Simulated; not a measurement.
# Ge (ordered beta-tin type): the structure under pressure

The task, for Ge (ordered beta-tin type): follow the structure under pressure.

Computed with an electronic-structure code (DFT PBE, scalar-relativistic, plane waves, PAW, unless a step's input says otherwise).

### Step 1. The starting structure

The structure is tetragonal, space group I4_1/amd (No. 141). The conventional cell has a = 5.000 Å, b = 5.000 Å, c = 2.750 Å, α = 90.00°, β = 90.00°, γ = 90.00°. Ge (site symmetry -4m2) is surrounded by 6 Ge at 2.59 to 2.75 Å.

Structure file:

```xyz
2
Lattice="-2.5000 2.5000 1.3750 2.5000 -2.5000 1.3750 2.5000 2.5000 -1.3750" Properties=species:S:1:pos:R:3 pbc="T T T"
Ge    0.0000    0.0000    0.0000
Ge    0.0000    2.5000    0.6875
```

### Step 2. Cell and atoms relaxed at 4 GPa

Contents of input.yaml:

```yaml
crystal:
  lattice:
    - [-2.5, 2.5, 1.375]
    - [2.5, -2.5, 1.375]
    - [2.5, 2.5, -1.375]
  atoms:
    - { symbol: Ge, position: [0.0, 0.0, 0.0] }
    - { symbol: Ge, position: [0.75, 0.25, 0.5] }
scf:
  occupations: { method: gaussian, width: 0.1 }
output:
  forces: true
  stress: true
  eigenvalues: true
  write_density: true
  write_potential: true
  elf: true
  volumetric_format: npy
hamiltonian:
  xc: pbe
basis:
  ecutwfc: 500
kpoints:
  mp_grid: { grid: [18, 18, 18] }
relax:
  f_tol: 0.003
  max_steps: 60
  cell: { stress_tol: 0.02, p_target: 4 }
```

Run with:

```sh
dft run input.yaml --threads 1 --pin off --max-ram 4096MiB --backend cpu --events-out ev --progress --plain --runs-dir out
```

Output:

```text
Warning: RAYON_NUM_THREADS=1 ignored (pool sized by the plan → 1); use --threads N
Engine: dft, x86_64-unknown-linux-gnu
Pseudopotentials: kind: paw
Pseudopotential: Ge, paw, valence charge 14, recommended cutoff 420 eV (normal), Ge.paw
Functional definition: PBE
  parameter kappa = 0.804
  parameter beta = 0.06672455060314922
  exchange = pbe_x(kappa = kappa, mu = beta*pi^2/3)
  correlation = pbe_c(beta = beta)
Crystal: 2 atoms, lattice volume = 34.375 Å³
Basis set: ecut = 500 eV, 861 PW (Γ), exchange–correlation on 60×60×60 points (8 copies of the dense FFT grid, shifted against one another)
Bands: 18, of which v1, the nominal top of the filled ones, is band 14 counted from 1 (13 counted from 0)
Symmetry: 16 space group operations
Space group: I41/amd (ITA 141), of the structure as read, at distance tolerance 3.3e-5 Å
k-points: 480 of 5832
Non-local potential: Ge, projectors of the file, l = 0: 2, l = 1: 2, l = 2: 3, l = 3: 1
PAW form: soft (Blöchl's): semilocal exchange-correlation on the pseudo side does not see the compensation charge
PAW one-centre angular grid: Ge, 590 points (default); XC on 64 Gauss nodes
Initial density: superposition of atomic densities (neutral atoms: chi_scale 0, normalization atom), corrected by the library's trained network
Initial wavefunctions: pseudopotential atomic-orbital guess
Functional: x = pbe(κ = 0.804, μ = 0.2195149727645171), c = pbe(β = 0.06672455060314922)
SCF iter   1: F=—  HF=-8589.390684 eV  |F-HF|=—  |Δ(HF+E_count)|=         —  Δρ=1.30e-3  dr2=2.66e-4  ethr=1.77e-3  ⟨swp⟩=5.2  Hψ=35727  notcnv=0
preconditioner: auto → Kerker (q_TF=auto, 2.637 Å⁻¹)  [metal: Δε(μ)=0.006 eV  Ē_g=23.905 eV  σ=0.100 eV  W_gap=0.04  n_scr=16 (ndim 8)  ℏωp=33.5 eV  f_vac=0.000  D(μ)=0.68/eV (n_scr^D=4)]
SCF iter   2: F=—  HF=-8589.390368 eV  |F-HF|=—  |Δ(HF+E_count)|=   3.16e-4  Δρ=7.80e-4  dr2=9.48e-5  ethr=9.50e-7  ⟨swp⟩=3.0  Hψ=21315  notcnv=0
SCF iter   3: F=—  HF=-8589.390471 eV  |F-HF|=—  |Δ(HF+E_count)|=   1.03e-4  Δρ=1.50e-4  dr2=5.25e-6  ethr=3.39e-7  ⟨swp⟩=2.0  Hψ=10484  notcnv=0
SCF iter   4: F=—  HF=-8589.390473 eV  |F-HF|=—  |Δ(HF+E_count)|=   1.23e-6  Δρ=4.20e-5  dr2=3.88e-7  ethr=1.88e-8  ⟨swp⟩=2.0  Hψ=15283  notcnv=0
SCF iter   5: F=—  HF=-8589.390472 eV  |F-HF|=—  |Δ(HF+E_count)|=   1.93e-7  Δρ=2.55e-5  dr2=1.49e-7  ethr=1.39e-9  ⟨swp⟩=2.0  Hψ=15288  notcnv=0
SCF iter   6: F=-8589.390472 eV  HF=-8589.390472 eV  |F-HF|=2.75e-9  |Δ(HF+E_count)|=   6.30e-8  Δρ=5.94e-6  dr2=1.03e-8  ethr=3.57e-10  ⟨swp⟩=7.1  Hψ=46017  notcnv=0
SCF 1 converged in 6 iterations: F = -8589.390472 eV  dr2 = 1.03e-8
relax step   1: F+E_penalty+E_count = -8589.39047238 eV  Δ(F+E_penalty+E_count) = +0.000e0 eV  max|allowed force component| = 1.388e-17 eV/Å  Δτ_max = 0.0000 Å  P = +10.264 GPa  Ω = 34.375 Å³  (6 SCF iters, dr2 threshold 1.00e-7 eV, accepted)
Crystal: 2 atoms, lattice volume = 37.066 Å³
Basis set: ecut = 500 eV, 925 PW (Γ), exchange–correlation on 60×60×60 points (8 copies of the dense FFT grid, shifted against one another)
Initial density: handed on by an earlier stage of this run
Initial wavefunctions: those handed on with the density
iter 1 solved again at ethr=4.18e-6 eV; its pass at ethr=3.10e-3 eV (dr2=1.17e-3 eV) is discarded
SCF iter   1: F=—  HF=-8589.496412 eV  |F-HF|=—  |Δ(HF+E_count)|=         —  Δρ=2.42e-3  dr2=1.19e-3  ethr=4.18e-6  ⟨swp⟩=1.4  Hψ=48625  notcnv=0
preconditioner: auto → Kerker (q_TF=auto, 2.604 Å⁻¹)  [metal: Δε(μ)=0.005 eV  Ē_g=23.549 eV  σ=0.100 eV  W_gap=0.03  n_scr=16 (ndim 8)  ℏωp=32.3 eV  f_vac=0.000  D(μ)=0.75/eV (n_scr^D=4)]
SCF iter   2: F=—  HF=-8589.496819 eV  |F-HF|=—  |Δ(HF+E_count)|=   4.07e-4  Δρ=1.60e-3  dr2=5.46e-4  ethr=4.18e-6  ⟨swp⟩=1.0  Hψ=8640  notcnv=0
SCF iter   3: F=—  HF=-8589.497080 eV  |F-HF|=—  |Δ(HF+E_count)|=   2.61e-4  Δρ=2.07e-4  dr2=1.38e-5  ethr=1.95e-6  ⟨swp⟩=1.8  Hψ=9978  notcnv=0
SCF iter   4: F=—  HF=-8589.497088 eV  |F-HF|=—  |Δ(HF+E_count)|=   8.41e-6  Δρ=8.31e-5  dr2=3.53e-6  ethr=4.91e-8  ⟨swp⟩=2.0  Hψ=13446  notcnv=0
SCF iter   5: F=-8589.497087 eV  HF=-8589.497087 eV  |F-HF|=2.39e-9  |Δ(HF+E_count)|=   9.74e-7  Δρ=2.15e-5  dr2=1.96e-7  ethr=7.14e-10  ⟨swp⟩=5.6  Hψ=52051  notcnv=0
SCF 2 converged in 5 iterations: F = -8589.497087 eV  dr2 = 1.96e-7
relax step   2: F+E_penalty+E_count = -8589.49708742 eV  Δ(F+E_penalty+E_count) = -1.066e-1 eV  max|allowed force component| = 1.388e-17 eV/Å  Δτ_max = 0.0000 Å  P = +3.016 GPa  Ω = 37.066 Å³  energy of the carried Pulay correction = -3.798e-4 eV  (5 SCF iters, dr2 threshold 2.00e-7 eV, accepted)
Crystal: 2 atoms, lattice volume = 36.667 Å³
Basis set: ecut = 500 eV, 909 PW (Γ), exchange–correlation on 60×60×60 points (8 copies of the dense FFT grid, shifted against one another)
iter 1 solved again at ethr=7.92e-8 eV; its pass at ethr=3.10e-3 eV (dr2=2.22e-5 eV) is discarded
SCF iter   1: F=—  HF=-8589.488717 eV  |F-HF|=—  |Δ(HF+E_count)|=         —  Δρ=3.37e-4  dr2=2.55e-5  ethr=7.92e-8  ⟨swp⟩=2.3  Hψ=45682  notcnv=0
preconditioner: auto → Kerker (q_TF=auto, 2.608 Å⁻¹)  [metal: Δε(μ)=0.007 eV  Ē_g=23.582 eV  σ=0.100 eV  W_gap=0.04  n_scr=16 (ndim 8)  ℏωp=32.4 eV  f_vac=0.000  D(μ)=0.74/eV (n_scr^D=4)]
SCF iter   2: F=—  HF=-8589.488730 eV  |F-HF|=—  |Δ(HF+E_count)|=   1.30e-5  Δρ=2.21e-4  dr2=1.14e-5  ethr=7.92e-8  ⟨swp⟩=1.0  Hψ=8640  notcnv=0
SCF iter   3: F=—  HF=-8589.488733 eV  |F-HF|=—  |Δ(HF+E_count)|=   3.20e-6  Δρ=3.17e-5  dr2=2.98e-7  ethr=4.09e-8  ⟨swp⟩=2.1  Hψ=10483  notcnv=0
SCF iter   4: F=-8589.488733 eV  HF=-8589.488733 eV  |F-HF|=2.40e-8  |Δ(HF+E_count)|=   6.61e-8  Δρ=1.31e-5  dr2=7.56e-8  ethr=7.14e-10  ⟨swp⟩=7.1  Hψ=51488  notcnv=0
SCF 3 converged in 4 iterations: F = -8589.488733 eV  dr2 = 7.56e-8
relax step   3: F+E_penalty+E_count = -8589.48873273 eV  Δ(F+E_penalty+E_count) = +8.355e-3 eV  max|allowed force component| = 1.388e-17 eV/Å  Δτ_max = 0.0000 Å  P = +3.908 GPa  Ω = 36.667 Å³  energy of the carried Pulay correction = -3.251e-4 eV  (4 SCF iters, dr2 threshold 2.00e-7 eV, accepted)
Crystal: 2 atoms, lattice volume = 36.610 Å³
Basis set: ecut = 500 eV, 893 PW (Γ), exchange–correlation on 60×60×60 points (8 copies of the dense FFT grid, shifted against one another)
iter 1 solved again at ethr=1.10e-8 eV; its pass at ethr=3.10e-3 eV (dr2=3.09e-6 eV) is discarded
SCF iter   1: F=—  HF=-8589.487392 eV  |F-HF|=—  |Δ(HF+E_count)|=         —  Δρ=9.72e-5  dr2=4.22e-6  ethr=1.10e-8  ⟨swp⟩=2.0  Hψ=45397  notcnv=0
preconditioner: auto → Kerker (q_TF=auto, 2.609 Å⁻¹)  [metal: Δε(μ)=0.004 eV  Ē_g=23.593 eV  σ=0.100 eV  W_gap=0.02  n_scr=16 (ndim 8)  ℏωp=32.5 eV  f_vac=0.000  D(μ)=0.73/eV (n_scr^D=4)]
SCF iter   2: F=—  HF=-8589.487399 eV  |F-HF|=—  |Δ(HF+E_count)|=   7.38e-6  Δρ=6.47e-5  dr2=1.94e-6  ethr=1.10e-8  ⟨swp⟩=1.0  Hψ=8640  notcnv=0
SCF iter   3: F=-8589.487399 eV  HF=-8589.487399 eV  |F-HF|=6.29e-8  |Δ(HF+E_count)|=   4.86e-7  Δρ=1.04e-5  dr2=3.47e-8  ethr=7.14e-10  ⟨swp⟩=5.3  Hψ=48475  notcnv=0
SCF 4 converged in 3 iterations: F = -8589.487399 eV  dr2 = 3.47e-8
relax step   4: F+E_penalty+E_count = -8589.48739867 eV  Δ(F+E_penalty+E_count) = +1.334e-3 eV  max|allowed force component| = 1.735e-18 eV/Å  Δτ_max = 0.0000 Å  P = +4.034 GPa  Ω = 36.610 Å³  energy of the carried Pulay correction = -3.173e-4 eV  (3 SCF iters, dr2 threshold 2.00e-7 eV, accepted)
Crystal: 2 atoms, lattice volume = 36.622 Å³
iter 1 solved again at ethr=6.37e-9 eV; its pass at ethr=3.10e-3 eV (dr2=1.78e-6 eV) is discarded
SCF iter   1: F=—  HF=-8589.487708 eV  |F-HF|=—  |Δ(HF+E_count)|=         —  Δρ=7.59e-5  dr2=2.49e-6  ethr=6.37e-9  ⟨swp⟩=2.0  Hψ=45428  notcnv=0
preconditioner: auto → Kerker (q_TF=auto, 2.609 Å⁻¹)  [metal: Δε(μ)=0.026 eV  Ē_g=23.593 eV  σ=0.100 eV  W_gap=0.15  n_scr=16 (ndim 8)  ℏωp=32.5 eV  f_vac=0.000  D(μ)=0.74/eV (n_scr^D=4)]
SCF iter   2: F=—  HF=-8589.487715 eV  |F-HF|=—  |Δ(HF+E_count)|=   7.28e-6  Δρ=5.02e-5  dr2=1.11e-6  ethr=6.37e-9  ⟨swp⟩=1.0  Hψ=8640  notcnv=0
SCF iter   3: F=—  HF=-8589.487715 eV  |F-HF|=—  |Δ(HF+E_count)|=   2.97e-7  Δρ=1.34e-5  dr2=5.38e-8  ethr=3.96e-9  ⟨swp⟩=2.8  Hψ=15518  notcnv=0
SCF iter   4: F=-8589.487715 eV  HF=-8589.487715 eV  |F-HF|=1.95e-9  |Δ(HF+E_count)|=   6.21e-8  Δρ=3.66e-6  dr2=3.18e-9  ethr=5.23e-11  ⟨swp⟩=6.5  Hψ=44680  notcnv=0
SCF 5 converged in 4 iterations: F = -8589.487715 eV  dr2 = 3.18e-9
relax step   5: F+E_penalty+E_count = -8589.48771465 eV  Δ(F+E_penalty+E_count) = -3.160e-4 eV  max|allowed force component| = 6.939e-18 eV/Å  Δτ_max = 0.0000 Å  P = +4.001 GPa  Ω = 36.622 Å³  energy of the carried Pulay correction = -3.189e-4 eV  (4 SCF iters, dr2 threshold 1.46e-8 eV, accepted)
Initial wavefunctions: pseudopotential atomic-orbital guess (no wavefunctions were taken with the density)
iter 1 solved again at ethr=1.77e-8 eV; its pass at ethr=3.10e-3 eV (dr2=4.94e-6 eV) is discarded
SCF iter   1: F=—  HF=-8589.487957 eV  |F-HF|=—  |Δ(HF+E_count)|=         —  Δρ=2.68e-4  dr2=5.57e-7  ethr=1.77e-8  ⟨swp⟩=3.0  Hψ=57870  notcnv=0
preconditioner: auto → Kerker (q_TF=auto, 2.609 Å⁻¹)  [metal: Δε(μ)=0.026 eV  Ē_g=23.592 eV  σ=0.100 eV  W_gap=0.15  n_scr=16 (ndim 8)  ℏωp=32.5 eV  f_vac=0.000  D(μ)=0.74/eV (n_scr^D=4)]
SCF iter   2: F=—  HF=-8589.488071 eV  |F-HF|=—  |Δ(HF+E_count)|=   1.14e-4  Δρ=1.39e-4  dr2=2.72e-7  ethr=1.99e-9  ⟨swp⟩=2.0  Hψ=13446  notcnv=0
SCF iter   3: F=—  HF=-8589.488106 eV  |F-HF|=—  |Δ(HF+E_count)|=   3.46e-5  Δρ=3.53e-5  dr2=2.42e-8  ethr=9.72e-10  ⟨swp⟩=2.0  Hψ=15374  notcnv=0
SCF iter   4: F=—  HF=-8589.488108 eV  |F-HF|=—  |Δ(HF+E_count)|=   2.25e-6  Δρ=5.88e-6  dr2=1.69e-9  ethr=8.65e-11  ⟨swp⟩=2.0  Hψ=14915  notcnv=0
SCF iter   5: F=—  HF=-8589.488108 eV  |F-HF|=—  |Δ(HF+E_count)|=   5.87e-8  Δρ=3.79e-7  dr2=3.59e-11  ethr=6.05e-12  ⟨swp⟩=2.0  Hψ=15355  notcnv=0
SCF iter   6: F=-8589.488108 eV  HF=-8589.488108 eV  |F-HF|=1.82e-12  |Δ(HF+E_count)|=  9.82e-11  Δρ=6.56e-8  dr2=1.74e-12  ethr=1.00e-12  ⟨swp⟩=4.0  Hψ=34595  notcnv=0
SCF 6 converged in 6 iterations: F = -8589.488108 eV  dr2 = 1.74e-12
relax step   6: F+E_penalty+E_count = -8589.48810788 eV  Δ(F+E_penalty+E_count) = -3.932e-4 eV  max|allowed force component| = 1.214e-17 eV/Å  Δτ_max = 0.0000 Å  P = +4.010 GPa  Ω = 36.622 Å³  stress off target by 1.22e-2 GPa  SCF on the basis re-selected at this cell (its energy is not comparable with the rows above)  (6 SCF iters)
basis re-selected at this cell: Δ(F+E_penalty+E_count) = -3.932e-4 eV, ΔP = +0.010 GPa vs the last step (what re-selecting the basis moved, of the pressure what is left beyond the Pulay correction that the steps carried, after the strain that the cell walked since its last selection, with what the two solves' SCF thresholds leave and, on support functions, any second-order correction that the steps lacked; it is no measure of the basis error at this ecutwfc). This SCF's stress stands 1.22e-2 GPa from its target on what of the cell is left free (relax.cell.stress_tol is 2.00e-2 GPa) and its largest allowed force component is 1.21e-17 eV/Å (relax.f_tol is 3.00e-3 eV/Å): within both
SCF converged after 6 iterations
Free energy (F): -8589.488108 eV
Harris-Foulkes:  -8589.488108 eV  (|F-HF|=1.82e-12)
Internal energy: -8589.484428 eV  (E = F + TS)
E sigma→0 (E₀):  -8589.486268 eV
Entropy (-TS):   -0.003680 eV (-1.840 meV/atom)
Fermi energy:    11.373337 eV
--- Per-component energies (eV) ---
  E_band       = -217.341934
  E_kinetic    = 222.362373
  E_local      = -4270.030806  (includes V_loc(G=0)·N_el)
  E_nonlocal   = 833.615338
  E_hartree    = 1872.741359
  E_xc         = -151.716502
  E_vxc        = -129.904451  (∫ρ·V_xc dr)
  E_paw        = -4035.951623  (= ΣΔE_a)
  E_vpaw       = -618.867093  (= ΣTr[D̂ρ^β])
  E_aug_tail   = 0.000024  (compensation charges beyond the density's cutoff)
  E_ewald      = -3060.504590
  E_smearing   = -0.003680  (= −TS)
  E_closure    = 0.000000  (closes the sum)
  Σ components = -8589.488108   (vs F -8589.488108, Δ=0.00e0)
--- Forces (eV/Å), atoms counted from 1 ---
  atom   1  Ge     0.00000000     0.00000000     0.00000000
  atom   2  Ge    -0.00000000     0.00000000     0.00000000
  max |Σ_I F_I| component: 4.16e-17 eV/Å
--- Stress (GPa, compression-positive) ---
        4.012208       0.000000       0.000000
        0.000000       4.012208       0.000000
       -0.000000      -0.000000       4.007062
  P = ⅓ Tr σ = 4.0105 GPa (40.105 kbar)
--- Band table (eV; the first three rows and the last of 480) ---
  k-point 0: bands = ["-13.3975", "-13.3424", "-13.3196", "-13.3090", "-13.2110", "-13.2110", "-13.2036", "-13.2036", "-13.1333", "-13.0631", "-2.0352", "7.5312", "9.0649", "9.0649", "14.6859", "19.1865", "19.1865", "19.3459"]
  k-point 1: bands = ["-13.3958", "-13.3428", "-13.3180", "-13.3102", "-13.2118", "-13.2099", "-13.2031", "-13.2029", "-13.1343", "-13.0650", "-2.0004", "7.1228", "9.1030", "9.3884", "14.8693", "18.6008", "18.9923", "19.5172"]
  k-point 2: bands = ["-13.3908", "-13.3440", "-13.3141", "-13.3128", "-13.2141", "-13.2069", "-13.2015", "-13.2008", "-13.1375", "-13.0703", "-1.8960", "6.3307", "9.2171", "9.9394", "15.4059", "17.7774", "18.4834", "19.4146"]
  k-point 479: bands = ["-13.3504", "-13.3504", "-13.2225", "-13.2225", "-13.2092", "-13.2092", "-13.2085", "-13.2085", "-13.2000", "-13.2000", "2.5375", "2.5375", "5.3997", "5.3997", "17.2513", "17.2513", "22.7413", "22.7413"]
--- Relaxed structure (5 steps of the walk, 5 accepted, 1 SCFs on fresh bases) ---
  F+E_penalty+E_count = -8589.48810788 eV   max|allowed force component| = 1.214e-17 eV/Å   (the final SCF, on the basis selected at the relaxed cell)
  cell:  # Å, volume = 36.6221 Å³
    - [-2.551859406935026, 2.551859406935026, 1.4059502133623287]
    - [2.551859406935026, -2.551859406935026, 1.4059502133623287]
    - [2.551859406935026, 2.551859406935026, -1.4059502133623287]
  atoms:
    - { symbol: Ge, position: [-7.824090399073146e-36, 5.266214691683848e-37, -7.297468929904762e-36] }
    - { symbol: Ge, position: [0.75, 0.25, 0.5] }
```

It took 39 s on 1 thread of AMD EPYC 9R45 (Zen 5), shared host; peak memory 0.79 GiB.

The steps of the relaxation:

| step | energy from step 1 (eV/cell) | largest force component (eV/Å) | pressure (GPa) | volume (Å³) |
| --- | --- | --- | --- | --- |
| 1 | 0.0000 | 0.0000 | 10.26 | 34.38 |
| 2 | -0.1066 | 0.0000 | 3.02 | 37.07 |
| 3 | -0.0983 | 0.0000 | 3.91 | 36.67 |
| 4 | -0.0969 | 0.0000 | 4.03 | 36.61 |
| 5 | -0.0972 | 0.0000 | 4.00 | 36.62 |
| 6 | -0.0976 | 0.0000 | 4.01 | 36.62 |

Step 1 is the start. Step 6 repeats the geometry before it on a plane-wave basis chosen anew for that cell, so its energy need not be comparable with the rows above.

Lengths and angles in the start's conventional setting:

«Before» is this run's own start.

|  | before | after | change |
| --- | --- | --- | --- |
| a (Å) | 5.000 | 5.104 | +2.1 % |
| b (Å) | 5.000 | 5.104 | +2.1 % |
| c (Å) | 2.750 | 2.812 | +2.3 % |
| volume (Å³/atom) | 17.19 | 18.31 | +6.5 % |
| shortest distance (Å) | 2.593 | 2.647 | +2.1 % |
| space group (0.01 Å) | I4_1/amd | I4_1/amd | same |

The run keeps the 16 symmetry operations of the start, so it could not have lowered the symmetry.

The maps below are laid out on this run's own conventional cell (a, b, c = 5.104, 5.104, 2.812 Å).

Density in a lattice plane of the grid's cell (edges 5.10 and 2.81 Å, at 0.000 of the third edge), which holds Ge.

Values in e/Å³, 6 rows by 12 columns:
```
 7.24  2.04  0.49  0.35  0.62  5.68 29.97  5.68  0.62  0.35  0.49  2.02
 0.51  0.38  0.25  0.26  0.58  5.68 29.97  5.68  0.58  0.26  0.25  0.38
 0.25  0.21  0.15  0.15  0.28  0.67  1.17  0.67  0.28  0.15  0.15  0.21
 0.51  0.37  0.20  0.13  0.16  0.25  0.31  0.25  0.16  0.13  0.20  0.37
 7.24  2.01  0.42  0.20  0.19  0.26  0.31  0.26  0.19  0.20  0.42  2.02
56.56  9.51  0.69  0.32  0.35  0.69  1.17  0.68  0.35  0.32  0.69  9.51
```
Columns run along the first of these edges and rows up along the second, over one cell in 12 and 6 even steps from the bottom left corner. Atoms in the plane (fractional): Ge at (0.00, 0.00), Ge at (0.50, 0.75).

ELF in the same plane.

Values, 6 rows by 12 columns:
```
0.11 0.26 0.48 0.62 0.45 0.13 0.03 0.13 0.45 0.62 0.48 0.26
0.41 0.43 0.48 0.50 0.41 0.13 0.03 0.13 0.41 0.50 0.48 0.43
0.49 0.42 0.28 0.27 0.38 0.38 0.33 0.38 0.38 0.27 0.28 0.42
0.41 0.41 0.34 0.20 0.28 0.43 0.47 0.43 0.28 0.20 0.34 0.41
0.11 0.26 0.40 0.39 0.39 0.46 0.47 0.46 0.39 0.39 0.40 0.26
0.26 0.08 0.42 0.58 0.50 0.39 0.33 0.39 0.50 0.58 0.42 0.08
```
Columns run along the first of these edges and rows up along the second, over one cell in 12 and 6 even steps from the bottom left corner. Atoms in the plane (fractional): Ge at (0.00, 0.00), Ge at (0.50, 0.75).

Both are smooth fields of the valence electrons: close to the nuclei they are not physical.

The highest ELF values outside the cores: 0.63 on the Ge–Ge line, 1.3 Å from Ge.

(Continued in part 2 of 4.)
